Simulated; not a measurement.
# Sm4P: a trial structure relaxed, part 3 of 4

Aim: relax a trial structure of Sm4P and see where it ends.

DFT PBE, scalar-relativistic, plane waves, PAW; 4f electrons in the core of a trivalent norm-conserving potential.

### 4 Coarse relaxation, continued

The end of the coarse run is made exact in the group found at a tolerance of 0.06 Å and reduced to its primitive cell.

input.yaml reads:

```yaml
crystal:
  lattice:
    - [-4.9678106894, 4.9678106894, 1.7342769986]
    - [4.9678106894, -4.9678106894, 1.7342769986]
    - [4.9678106894, 4.9678106894, -1.7342769986]
  atoms:
    - { symbol: Sm, position: [0.5, 0.773162491, 0.273162491] }
    - { symbol: Sm, position: [0.5, 0.226837509, 0.726837509] }
    - { symbol: Sm, position: [0.773162491, 0.5, 0.273162491] }
    - { symbol: Sm, position: [0.226837509, 0.5, 0.726837509] }
    - { symbol: P, position: [0.5, 0.5, 0.0] }
basis:
  ecutwfc: 690
kpoints:
  mp_grid: { grid: [6, 6, 6] }
hamiltonian:
  xc: pbe
  pseudopotentials:
    kind: paw
    paw: { Sm: "pseudopotentials/pbe/nc/lanthanide_3plus/Sm.nc.paw" }
scf:
  occupations: { method: gaussian, width: 0.1 }
  lower_state_search: "off"
output:
  forces: true
  stress: true
  eigenvalues: true
relax:
  adjacent_minimum: "off"
  f_tol: 0.04
  max_steps: 70
  cell: { stress_tol: 0.4 }
```

Launch:

```console
> dft run input.yaml --threads 1 --pin off --max-ram 2560MiB --backend cpu --events-out ev --progress --plain --runs-dir out
```

Standard output:

```text
Warning: RAYON_NUM_THREADS=1 ignored (pool sized by the plan → 1); use --threads N
basis.fft_grid_basis auto: the FFT boxes are laid along the combinations [[1, 1, 0], [0, 1, 0], [0, 0, 1]] of the cell's own vectors, 3.469, 7.236 and 7.236 Å long. The dense box has 30×64×64 points. Along the cell's own vectors, as sized, it would have 64×64×64, 2.13 times as many. Of the 16 symmetry operations that the crystal satisfies within crystal.symmetry.tolerance (time reversal apart; of a slab, those that keep its plane) the dense box along the cell's own vectors carries 16, and the one as laid loses 12 of those. basis.fft_grid_basis: typed keeps the cell's own vectors: state it where this run's energies or levels are differenced outside the engine with another run's, or held beside a run that keeps those vectors.
Sm: read from a norm-conserving record beside PAW files; such a site has no one-centre terms, and under a hybrid no exact exchange with its core (scaled_semilocal), whatever hamiltonian.pseudopotentials.frozen_core_exchange says
Engine: dft, x86_64-unknown-linux-gnu
Pseudopotentials: kind: paw
Pseudopotential: Sm, nc, valence charge 11, recommended cutoff 680.284656 eV (normal), <dir>
Pseudopotential: P, paw, valence charge 5, recommended cutoff 420 eV (normal), P.paw
Functional definition: PBE
  parameter kappa = 0.804
  parameter beta = 0.06672455060314922
  exchange = pbe_x(kappa = kappa, mu = beta*pi^2/3)
  correlation = pbe_c(beta = beta)
Crystal: 5 atoms, lattice volume = 171.202 Å³
Basis set: ecut = 690 eV, 7083 PW (Γ), FFT grids on a1+a2, a2, a3, exchange–correlation on 60×128×128 points (8 copies of the dense FFT grid, shifted against one another)
Bands: 30, of which v1, the nominal top of the filled ones, is band 25 counted from 1 (24 counted from 0)
Symmetry: 16 space group operations
Space group: I4/mmm (ITA 139), of the structure as read, at distance tolerance 5.6e-5 Å
k-points: 30 of 216
Non-local potential: Sm, projectors of the file, l = 0: 2, l = 1: 2, l = 2: 2, l = 3: 1
Non-local potential: P, projectors of the file, l = 0: 2, l = 1: 2, l = 2: 2
PAW form: soft (Blöchl's): semilocal exchange-correlation on the pseudo side does not see the compensation charge
PAW one-centre angular grid: P, 110 points (default); XC on 64 Gauss nodes
Initial density: superposition of atomic densities (chi_scale 0.1, normalization cell, long waves kept (reshape's long-wave potential 0.09 eV rms))
Initial wavefunctions: pseudopotential atomic-orbital guess
Functional: x = pbe(κ = 0.804, μ = 0.2195149727645171), c = pbe(β = 0.06672455060314922)
SCF iter   1: F=—  HF=-5117.316230 eV  |F-HF|=—  |Δ(HF+E_count)|=         —  Δρ=2.56e-2  dr2=4.84e0  ethr=3.10e-3  ⟨swp⟩=8.0  Hψ=4468  notcnv=0
preconditioner: auto → Kerker (q_TF=auto, 2.215 Å⁻¹)  [metal: Δε(μ)=0.013 eV  Ē_g=3.072 eV  σ=0.100 eV  W_gap=0.08  n_scr=28 (ndim 8)  ℏωp=11.7 eV  f_vac=0.000  D(μ)=9.98/eV (n_scr^D=108)]
SCF iter   2: F=—  HF=-5116.812930 eV  |F-HF|=—  |Δ(HF+E_count)|=   5.03e-1  Δρ=1.35e-2  dr2=1.34e0  ethr=3.10e-3  ⟨swp⟩=2.3  Hψ=1502  notcnv=0
SCF iter   3: F=—  HF=-5116.604733 eV  |F-HF|=—  |Δ(HF+E_count)|=   2.08e-1  Δρ=3.41e-3  dr2=1.12e-1  ethr=2.74e-3  ⟨swp⟩=2.9  Hψ=1389  notcnv=0  defer=2
SCF iter   4: F=—  HF=-5116.597604 eV  |F-HF|=—  |Δ(HF+E_count)|=   7.13e-3  Δρ=1.44e-3  dr2=8.34e-3  ethr=2.29e-4  ⟨swp⟩=2.3  Hψ=1629  notcnv=0  defer=9
SCF iter   5: F=—  HF=-5116.596365 eV  |F-HF|=—  |Δ(HF+E_count)|=   1.24e-3  Δρ=7.32e-4  dr2=9.32e-4  ethr=1.70e-5  ⟨swp⟩=2.6  Hψ=1753  notcnv=0  defer=9
SCF iter   6: F=—  HF=-5116.596072 eV  |F-HF|=—  |Δ(HF+E_count)|=   2.92e-4  Δρ=1.96e-4  dr2=1.12e-4  ethr=1.90e-6  ⟨swp⟩=2.8  Hψ=1713  notcnv=0  defer=9
SCF iter   7: F=—  HF=-5116.596053 eV  |F-HF|=—  |Δ(HF+E_count)|=   1.89e-5  Δρ=3.58e-5  dr2=3.78e-6  ethr=2.28e-7  ⟨swp⟩=2.5  Hψ=1684  notcnv=0  defer=9
SCF iter   8: F=—  HF=-5116.596173 eV  |F-HF|=—  |Δ(HF+E_count)|=   1.20e-4  Δρ=6.32e-6  dr2=1.01e-7  ethr=7.72e-9  ⟨swp⟩=2.6  Hψ=1763  notcnv=0  defer=9
SCF iter   9: F=-5116.596173 eV  HF=-5116.596173 eV  |F-HF|=1.52e-9  |Δ(HF+E_count)|=   1.52e-8  Δρ=1.81e-6  dr2=5.93e-9  ethr=2.04e-10  ⟨swp⟩=12.3  Hψ=5017  notcnv=0
SCF 1 converged in 9 iterations: F = -5116.596173 eV  dr2 = 5.93e-9
relax step   1: F+E_penalty+E_count = -5116.59617347 eV  Δ(F+E_penalty+E_count) = +0.000e0 eV  max|allowed force component| = 5.272e-3 eV/Å  Δτ_max = 0.0000 Å  P = +0.835 GPa  Ω = 171.202 Å³  (9 SCF iters, dr2 threshold 1.00e-7 eV, accepted)
Crystal: 5 atoms, lattice volume = 178.576 Å³
Basis set: ecut = 690 eV, 7355 PW (Γ), FFT grids on a1+a2, a2, a3, exchange–correlation on 60×128×128 points (8 copies of the dense FFT grid, shifted against one another)
Initial density: handed on by an earlier stage of this run
Initial wavefunctions: those handed on with the density
iter 1 solved again at ethr=2.23e-4 eV; its pass at ethr=3.10e-3 eV (dr2=1.09e-1 eV) is discarded
SCF iter   1: F=—  HF=-5116.662114 eV  |F-HF|=—  |Δ(HF+E_count)|=         —  Δρ=4.11e-3  dr2=1.09e-1  ethr=2.23e-4  ⟨swp⟩=1.9  Hψ=6259  notcnv=0
preconditioner: auto → Kerker (q_TF=auto, 2.199 Å⁻¹)  [metal: Δε(μ)=0.003 eV  Ē_g=3.280 eV  σ=0.100 eV  W_gap=0.02  n_scr=28 (ndim 8)  ℏωp=11.5 eV  f_vac=0.000  D(μ)=9.64/eV (n_scr^D=84)]
SCF iter   2: F=—  HF=-5116.653022 eV  |F-HF|=—  |Δ(HF+E_count)|=   9.09e-3  Δρ=1.92e-3  dr2=2.45e-2  ethr=2.23e-4  ⟨swp⟩=1.1  Hψ=920  notcnv=0
SCF iter   3: F=—  HF=-5116.650294 eV  |F-HF|=—  |Δ(HF+E_count)|=   2.73e-3  Δρ=3.97e-4  dr2=5.39e-4  ethr=5.00e-5  ⟨swp⟩=2.0  Hψ=1175  notcnv=0
SCF iter   4: F=—  HF=-5116.650321 eV  |F-HF|=—  |Δ(HF+E_count)|=   2.61e-5  Δρ=9.20e-5  dr2=1.95e-5  ethr=1.10e-6  ⟨swp⟩=2.8  Hψ=1638  notcnv=0
SCF iter   5: F=—  HF=-5116.650449 eV  |F-HF|=—  |Δ(HF+E_count)|=   1.28e-4  Δρ=1.80e-5  dr2=8.56e-7  ethr=3.97e-8  ⟨swp⟩=2.8  Hψ=1655  notcnv=0
SCF iter   6: F=-5116.650449 eV  HF=-5116.650449 eV  |F-HF|=4.65e-9  |Δ(HF+E_count)|=   2.82e-7  Δρ=3.63e-6  dr2=2.62e-8  ethr=1.02e-9  ⟨swp⟩=10.0  Hψ=5174  notcnv=0
SCF 2 converged in 6 iterations: F = -5116.650449 eV  dr2 = 2.62e-8
relax step   2: F+E_penalty+E_count = -5116.65044929 eV  Δ(F+E_penalty+E_count) = -5.428e-2 eV  max|allowed force component| = 6.605e-2 eV/Å  Δτ_max = 0.0076 Å  P = -0.294 GPa  Ω = 178.576 Å³  energy of the carried Pulay correction = -9.454e-5 eV  (6 SCF iters, dr2 threshold 5.00e-7 eV, accepted)
Crystal: 5 atoms, lattice volume = 172.168 Å³
Basis set: ecut = 690 eV, 7095 PW (Γ), FFT grids on a1+a2, a2, a3, exchange–correlation on 60×128×128 points (8 copies of the dense FFT grid, shifted against one another)
iter 1 solved again at ethr=5.79e-4 eV; its pass at ethr=3.10e-3 eV (dr2=2.84e-1 eV) is discarded
SCF iter   1: F=—  HF=-5116.650662 eV  |F-HF|=—  |Δ(HF+E_count)|=         —  Δρ=5.15e-3  dr2=2.85e-1  ethr=5.79e-4  ⟨swp⟩=2.4  Hψ=5904  notcnv=0  defer=2
preconditioner: auto → Kerker (q_TF=auto, 2.213 Å⁻¹)  [metal: Δε(μ)=0.040 eV  Ē_g=3.183 eV  σ=0.100 eV  W_gap=0.21  n_scr=28 (ndim 8)  ℏωp=11.7 eV  f_vac=0.000  D(μ)=9.14/eV (n_scr^D=84)]
SCF iter   2: F=—  HF=-5116.618276 eV  |F-HF|=—  |Δ(HF+E_count)|=   3.24e-2  Δρ=2.94e-3  dr2=1.07e-1  ethr=5.79e-4  ⟨swp⟩=1.3  Hψ=915  notcnv=0
SCF iter   3: F=—  HF=-5116.603398 eV  |F-HF|=—  |Δ(HF+E_count)|=   1.49e-2  Δρ=9.14e-4  dr2=3.28e-3  ethr=2.19e-4  ⟨swp⟩=2.2  Hψ=1290  notcnv=0
SCF iter   4: F=—  HF=-5116.603735 eV  |F-HF|=—  |Δ(HF+E_count)|=   3.37e-4  Δρ=5.14e-4  dr2=2.42e-3  ethr=6.70e-6  ⟨swp⟩=2.6  Hψ=1580  notcnv=0
SCF iter   5: F=—  HF=-5116.603462 eV  |F-HF|=—  |Δ(HF+E_count)|=   2.73e-4  Δρ=2.82e-4  dr2=8.29e-4  ethr=4.94e-6  ⟨swp⟩=1.6  Hψ=1065  notcnv=0
SCF iter   6: F=—  HF=-5116.603354 eV  |F-HF|=—  |Δ(HF+E_count)|=   1.08e-4  Δρ=8.15e-5  dr2=7.10e-5  ethr=1.69e-6  ⟨swp⟩=2.0  Hψ=1267  notcnv=0
SCF iter   7: F=—  HF=-5116.603467 eV  |F-HF|=—  |Δ(HF+E_count)|=   1.13e-4  Δρ=7.78e-6  dr2=2.81e-7  ethr=1.45e-7  ⟨swp⟩=2.2  Hψ=1361  notcnv=0
SCF iter   8: F=-5116.603468 eV  HF=-5116.603468 eV  |F-HF|=1.98e-8  |Δ(HF+E_count)|=   2.38e-7  Δρ=2.99e-6  dr2=3.18e-8  ethr=5.57e-10  ⟨swp⟩=11.5  Hψ=5429  notcnv=0
the search or the solves at the SCF's close seem to have found levels that the self-consistency loop had missed (the run counts 1). By its estimate they hold under 1e-12 electrons; where the run keeps them, the occupations were computed again with them
SCF 3 converged in 8 iterations: F = -5116.603468 eV  dr2 = 3.18e-8
relax step   3: F+E_penalty+E_count = -5116.60346760 eV  Δ(F+E_penalty+E_count) = +4.698e-2 eV  max|allowed force component| = 3.005e-1 eV/Å  Δτ_max = 0.0610 Å  P = +0.925 GPa  Ω = 172.168 Å³  energy of the carried Pulay correction = -7.638e-6 eV  (8 SCF iters, dr2 threshold 2.73e-7 eV, rejected (line search))
Crystal: 5 atoms, lattice volume = 176.977 Å³
Basis set: ecut = 690 eV, 7303 PW (Γ), FFT grids on a1+a2, a2, a3, exchange–correlation on 60×128×128 points (8 copies of the dense FFT grid, shifted against one another)
iter 1 solved again at ethr=6.19e-4 eV; its pass at ethr=3.10e-3 eV (dr2=3.03e-1 eV) is discarded
SCF iter   1: F=—  HF=-5116.690296 eV  |F-HF|=—  |Δ(HF+E_count)|=         —  Δρ=5.17e-3  dr2=3.01e-1  ethr=6.19e-4  ⟨swp⟩=2.0  Hψ=5612  notcnv=0
preconditioner: auto → Kerker (q_TF=auto, 2.203 Å⁻¹)  [metal: Δε(μ)=0.011 eV  Ē_g=3.302 eV  σ=0.100 eV  W_gap=0.06  n_scr=28 (ndim 8)  ℏωp=11.5 eV  f_vac=0.000  D(μ)=9.50/eV (n_scr^D=84)]
SCF iter   2: F=—  HF=-5116.665626 eV  |F-HF|=—  |Δ(HF+E_count)|=   2.47e-2  Δρ=2.64e-3  dr2=8.79e-2  ethr=6.13e-4  ⟨swp⟩=1.8  Hψ=1041  notcnv=0
SCF iter   3: F=—  HF=-5116.653885 eV  |F-HF|=—  |Δ(HF+E_count)|=   1.17e-2  Δρ=4.83e-4  dr2=3.10e-3  ethr=1.79e-4  ⟨swp⟩=2.0  Hψ=1221  notcnv=0
SCF iter   4: F=—  HF=-5116.653516 eV  |F-HF|=—  |Δ(HF+E_count)|=   3.70e-4  Δρ=1.40e-4  dr2=1.08e-4  ethr=6.32e-6  ⟨swp⟩=2.2  Hψ=1534  notcnv=0
SCF iter   5: F=—  HF=-5116.653523 eV  |F-HF|=—  |Δ(HF+E_count)|=   7.13e-6  Δρ=4.11e-5  dr2=1.08e-5  ethr=2.20e-7  ⟨swp⟩=2.9  Hψ=1796  notcnv=0
SCF iter   6: F=—  HF=-5116.653522 eV  |F-HF|=—  |Δ(HF+E_count)|=   3.86e-7  Δρ=1.17e-5  dr2=3.83e-7  ethr=2.21e-8  ⟨swp⟩=2.3  Hψ=1514  notcnv=0
SCF iter   7: F=—  HF=-5116.653643 eV  |F-HF|=—  |Δ(HF+E_count)|=   1.20e-4  Δρ=3.48e-6  dr2=4.17e-8  ethr=7.82e-10  ⟨swp⟩=2.9  Hψ=1792  notcnv=0
SCF iter   8: F=-5116.653643 eV  HF=-5116.653643 eV  |F-HF|=2.61e-10  |Δ(HF+E_count)|=   1.13e-9  Δρ=6.29e-7  dr2=1.01e-9  ethr=6.53e-12  ⟨swp⟩=8.2  Hψ=5984  notcnv=0
SCF 4 converged in 8 iterations: F = -5116.653643 eV  dr2 = 1.01e-9
relax step   4: F+E_penalty+E_count = -5116.65364261 eV  Δ(F+E_penalty+E_count) = -3.193e-3 eV  max|allowed force component| = 5.746e-3 eV/Å  Δτ_max = 0.0110 Å  P = -0.040 GPa  Ω = 176.977 Å³  energy of the carried Pulay correction = -7.349e-5 eV  (8 SCF iters, accepted)
Basis set: ecut = 690 eV, 7303 PW (Γ), FFT grids on a1+a2, a2, a3, exchange–correlation on 64×128×128 points (8 copies of the dense FFT grid, shifted against one another)
Initial wavefunctions: pseudopotential atomic-orbital guess (no wavefunctions were taken with the density)
iter 1 solved again at ethr=3.35e-7 eV; its pass at ethr=3.10e-3 eV (dr2=1.64e-4 eV) is discarded
SCF iter   1: F=—  HF=-5116.653884 eV  |F-HF|=—  |Δ(HF+E_count)|=         —  Δρ=4.14e-5  dr2=1.87e-7  ethr=3.35e-7  ⟨swp⟩=5.0  Hψ=8149  notcnv=0
eigensolver tolerance schedule: the retry pair's looser diagonalisation over-reported the residual by 878.31 of it (diagonalisation noise at 0.10 of the residual, at the tolerance the schedule requests for it); recorded, not acted on — ethr = c·dr2/N_el stays at c = 1.0e-1
preconditioner: auto → Kerker (q_TF=auto, 2.203 Å⁻¹)  [metal: Δε(μ)=0.005 eV  Ē_g=3.249 eV  σ=0.100 eV  W_gap=0.03  n_scr=28 (ndim 8)  ℏωp=11.5 eV  f_vac=0.000  D(μ)=8.90/eV (n_scr^D=84)]
SCF iter   2: F=—  HF=-5116.654075 eV  |F-HF|=—  |Δ(HF+E_count)|=   1.91e-4  Δρ=2.15e-5  dr2=5.05e-8  ethr=3.81e-10  ⟨swp⟩=4.0  Hψ=2605  notcnv=0
SCF iter   3: F=-5116.654075 eV  HF=-5116.654075 eV  |F-HF|=9.55e-11  |Δ(HF+E_count)|=   4.01e-7  Δρ=7.00e-7  dr2=4.55e-10  ethr=6.53e-12  ⟨swp⟩=8.9  Hψ=5725  notcnv=0
SCF 5 converged in 3 iterations: F = -5116.654075 eV  dr2 = 4.55e-10
relax step   5: F+E_penalty+E_count = -5116.65407519 eV  Δ(F+E_penalty+E_count) = -4.326e-4 eV  max|allowed force component| = 5.774e-3 eV/Å  Δτ_max = 0.0000 Å  P = -0.031 GPa  Ω = 176.977 Å³  stress off target by 1.32e-1 GPa  SCF on the basis re-selected at this cell (its energy is not comparable with the rows above)  (3 SCF iters)
basis re-selected at this cell: Δ(F+E_penalty+E_count) = -4.326e-4 eV, ΔP = +0.009 GPa vs the last step (what re-selecting the basis moved, of the pressure what is left beyond the Pulay correction that the steps carried, after the strain that the cell walked since its last selection, with what the two solves' SCF thresholds leave and, on support functions, any second-order correction that the steps lacked; it is no measure of the basis error at this ecutwfc). The dense FFT grid was sized anew with the basis: this SCF ran on 32×64×64 points, the steps before it on 30×64×64, so part of this shift can come from that change (see relax.cell in the input reference). This SCF's stress stands 1.32e-1 GPa from its target on what of the cell is left free (relax.cell.stress_tol is 4.00e-1 GPa) and its largest allowed force component is 5.77e-3 eV/Å (relax.f_tol is 4.00e-2 eV/Å): within both
SCF converged after 3 iterations
Free energy (F): -5116.654075 eV
Harris-Foulkes:  -5116.654075 eV  (|F-HF|=9.55e-11)
Internal energy: -5116.609595 eV  (E = F + TS)
E sigma→0 (E₀):  -5116.631835 eV
Entropy (-TS):   -0.044480 eV (-8.896 meV/atom)
Fermi energy:    8.241898 eV
--- Per-component energies (eV) ---
  E_band       = -458.668156
  E_kinetic    = 1102.405283
  E_local      = -2272.732477  (includes V_loc(G=0)·N_el)
  E_nonlocal   = 166.024024
  E_hartree    = 678.039702
  E_xc         = -1144.192000
  E_vxc        = -802.775901  (∫ρ·V_xc dr)
  E_paw        = -569.503612  (= ΣΔE_a)
  E_vpaw       = -7.668416  (= ΣTr[D̂ρ^β])
  E_aug_tail   = 0.000000  (compensation charges beyond the density's cutoff)
  E_ewald      = -3076.650515
  E_smearing   = -0.044480  (= −TS)
  E_closure    = 0.000000  (closes the sum)
  Σ components = -5116.654075   (vs F -5116.654075, Δ=0.00e0)
--- Forces (eV/Å), atoms counted from 1 ---
  atom   1  Sm     0.00577446     0.00000000     0.00000000
  atom   2  Sm    -0.00577446     0.00000000     0.00000000
  atom   3  Sm     0.00000000     0.00577446     0.00000000
  atom   4  Sm     0.00000000    -0.00577446     0.00000000
  atom   5  P      0.00000000     0.00000000    -0.00000000
  max |Σ_I F_I| component: 3.47e-18 eV/Å
--- Stress (GPa, compression-positive) ---
        0.019502       0.000000      -0.000000
        0.000000       0.019502      -0.000000
       -0.000000       0.000000      -0.131930
  P = ⅓ Tr σ = -0.0310 GPa (-0.310 kbar)
--- Band table (eV; the first three rows and the last of 30) ---
  k-point 0: bands = ["-32.9749", "-32.9360", "-32.9360", "-32.8996", "-12.6841", "-12.6442", "-12.5592", "-12.5592", "-12.1747", "-12.1446", "-12.1446", "-12.1216", "-12.1078", "-12.1078", "-12.0691", "-12.0435", "-1.3866", "5.2480", "5.2480", "5.2572", "7.4863", "7.4863", "7.4870", "7.6752", "8.0404", "8.5025", "9.1431", "9.3080", "9.8507", "9.8507"]
  k-point 1: bands = ["-32.9732", "-32.9377", "-32.9344", "-32.9011", "-12.6664", "-12.6268", "-12.5650", "-12.5338", "-12.1779", "-12.1778", "-12.1462", "-12.1341", "-12.1110", "-12.1045", "-12.0830", "-12.0402", "-1.3690", "4.8945", "5.3347", "5.6431", "7.3552", "7.4361", "7.5765", "7.6581", "8.0847", "8.4785", "9.0254", "9.3636", "9.9443", "9.9523"]
  k-point 2: bands = ["-32.9693", "-32.9416", "-32.9307", "-32.9049", "-12.6409", "-12.5868", "-12.5540", "-12.4684", "-12.2623", "-12.2010", "-12.1835", "-12.1308", "-12.1166", "-12.1020", "-12.0987", "-12.0344", "-1.3333", "4.6258", "5.5315", "6.0554", "7.0791", "7.3707", "7.5546", "7.7337", "8.0263", "8.4323", "8.9890", "9.5411", "9.9655", "10.2094"]
  k-point 29: bands = ["-32.9591", "-32.9362", "-32.9362", "-32.9151", "-12.4897", "-12.4558", "-12.4402", "-12.4402", "-12.3199", "-12.2848", "-12.2848", "-12.2623", "-12.1981", "-12.1068", "-12.1068", "-12.0208", "-1.2838", "5.4433", "5.4433", "6.0390", "6.8640", "6.8640", "7.1692", "8.2575", "8.4517", "8.4517", "8.7733", "9.0885", "9.7849", "10.4693"]
--- Relaxed structure (4 steps of the walk, 3 accepted, 1 SCFs on fresh bases) ---
  F+E_penalty+E_count = -5116.65407519 eV   max|allowed force component| = 5.774e-3 eV/Å   (the final SCF, on the basis selected at the relaxed cell)
  cell:  # Å, volume = 176.9767 Å³
    - [-4.937655112140461, 4.937655112140461, 1.814740753745719]
    - [4.937655112140461, -4.937655112140461, 1.814740753745719]
    - [4.937655112140461, 4.937655112140461, -1.814740753745719]
  atoms:
    - { symbol: Sm, position: [0.49999999999999994, 0.7750307715117997, 0.2750307715117997] }
    - { symbol: Sm, position: [0.5000000000000001, 0.2249692284882004, 0.7249692284882003] }
    - { symbol: Sm, position: [0.7750307715117997, 0.49999999999999994, 0.2750307715117997] }
    - { symbol: Sm, position: [0.2249692284882004, 0.5000000000000001, 0.7249692284882003] }
    - { symbol: P, position: [0.49999999999999994, 0.49999999999999994, -3.4919274997299113e-20] }
```

It took 2.4 min on 1 thread of Intel Xeon at 2.70GHz, shared host; peak memory 0.61 GiB.

The steps of the relaxation:

| step | energy from step 1 (eV/cell) | largest force component (eV/Å) | pressure (GPa) | volume (Å³) |
| --- | --- | --- | --- | --- |
| 1 | 0.0000 | 0.0053 | 0.83 | 171.20 |
| 2 | -0.0543 | 0.0661 | -0.29 | 178.58 |
| 3 | -0.0073 | 0.3005 | 0.92 | 172.17 |
| 4 | -0.0575 | 0.0057 | -0.04 | 176.98 |
| 5 | -0.0579 | 0.0058 | -0.03 | 176.98 |

Step 1 is the start. Step 5 repeats the geometry before it on a plane-wave basis chosen anew for that cell, so its energy need not be comparable with the rows above. Step 3 was tried and not accepted.

Lengths and angles in the start's conventional setting:

|  | before | after | change |
| --- | --- | --- | --- |
| a (Å) | 9.936 | 9.875 | -0.6 % |
| b (Å) | 9.936 | 9.875 | -0.6 % |
| c (Å) | 3.469 | 3.629 | +4.6 % |
| volume (Å³/atom) | 34.24 | 35.40 | +3.4 % |
| shortest distance (Å) | 2.714 | 2.716 | +0.1 % |
| space group (0.01 Å) | I4/mmm | I4/mmm | same |

The run keeps the 16 symmetry operations of the start, so it could not have lowered the symmetry.

(Continued in part 4 of 4.)
